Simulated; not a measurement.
**GeP₂H (doublet): trial inputs and their diagnosis at a displaced geometry (v1)**

2 inputs are run for GeP₂H (doublet) as typed; the log has to tell whether the result can be used and what must change.

Method: the settings change from run to run; program: unnamed code, Gaussian basis.

27 further runs of the same task are left out: 13 that didn't finish, 14 set aside as unsound or not needed.

### Step 1. What is computed

The geometry is a PBE0/def2-TZVP stationary point (not a proven minimum) with its atoms shifted at random (size 0.040 Å). No spin-orbit coupling is included. The filled d shell of Ge may be among the frozen orbitals whatever the setting's name suggests; the logs give the count.

4 atoms, charge 0, spin multiplicity 2.

Atoms are counted from 1 here; the program's logs count them from 0.

Bond lengths: Ge1–P2 2.395 Å, Ge1–H4 1.582 Å, P2–P3 1.967 Å. Angles: P2–Ge1–H4 91.1°, Ge1–P2–P3 91.1°.

### Step 2. Attempt 1

File in.yaml:

```yaml
crystal:
  periodic: [false, false, false]
  atoms:
    - {symbol: Ge, position_ang: [-0.010162, -0.194813, 1.169890]}
    - {symbol: P, position_ang: [-0.010995, 1.041743, -0.880828]}
    - {symbol: P, position_ang: [0.036969, -0.622053, -1.928293]}
    - {symbol: H, position_ang: [-0.065808, 1.142738, 2.012210]}
basis:
  gaussian: {orbitals: cc-pVDZ}
magnetization: {spin_polarized: false, initial_magnetization: 1}
correlation: {method: fic_mrcisd_q, electrons: outside_noble_gas, active_space: {window: {electrons: 3, orbitals: 3}, states: [{multiplicity: 2, weights: [1, 1]}], root: 2}}
accuracy: high
```

Run with:

```
dft run in.yaml --threads 1 --pin off --events-out ev --progress --plain --max-ram 2393MiB
```

What it wrote:

```text
Error: the active space averages no state 2, counted from zero
```

It took 0.03 s on 1 thread of Arm Neoverse V1, shared host.

Diagnosis: The run was refused. The root asked for lies beyond the states averaged. Fix: average more states or name a lower root.

### Step 3. Attempt 2

File in.yaml:

```yaml
crystal:
  periodic: [false, false, false]
  atoms:
    - {symbol: Ge, position_ang: [-0.010162, -0.194813, 1.169890]}
    - {symbol: P, position_ang: [-0.010995, 1.041743, -0.880828]}
    - {symbol: P, position_ang: [0.036969, -0.622053, -1.928293]}
    - {symbol: H, position_ang: [-0.065808, 1.142738, 2.012210]}
basis:
  gaussian: {orbitals: def2-SVP}
magnetization: {spin_polarized: false, initial_magnetization: 1}
correlation: {method: fic_mrcisd_q, electrons: outside_noble_gas, active_space: {window: {electrons: 3, orbitals: 3}, places: [1, 2]}}
```

The command is unchanged.

What it wrote:

```text
Error: invalid value for `correlation.active_space`: name one of window, places and ras
```

Run time: 0.03 s. Hardware: 1 thread of Arm Neoverse V1, shared host.

Diagnosis: The run was refused. The active space is defined twice. To mend it, keep one definition.

### Step 4. How the runs ended

```
attempt                   level    ended                                               cause    time
      1   MRCISD+Q(3,3)/cc-pVDZ  refused  the root asked for lies beyond the states averaged  0.03 s
      2  MRCISD+Q(3,3)/def2-SVP  refused                   the active space is defined twice  0.03 s
```

2 refused.
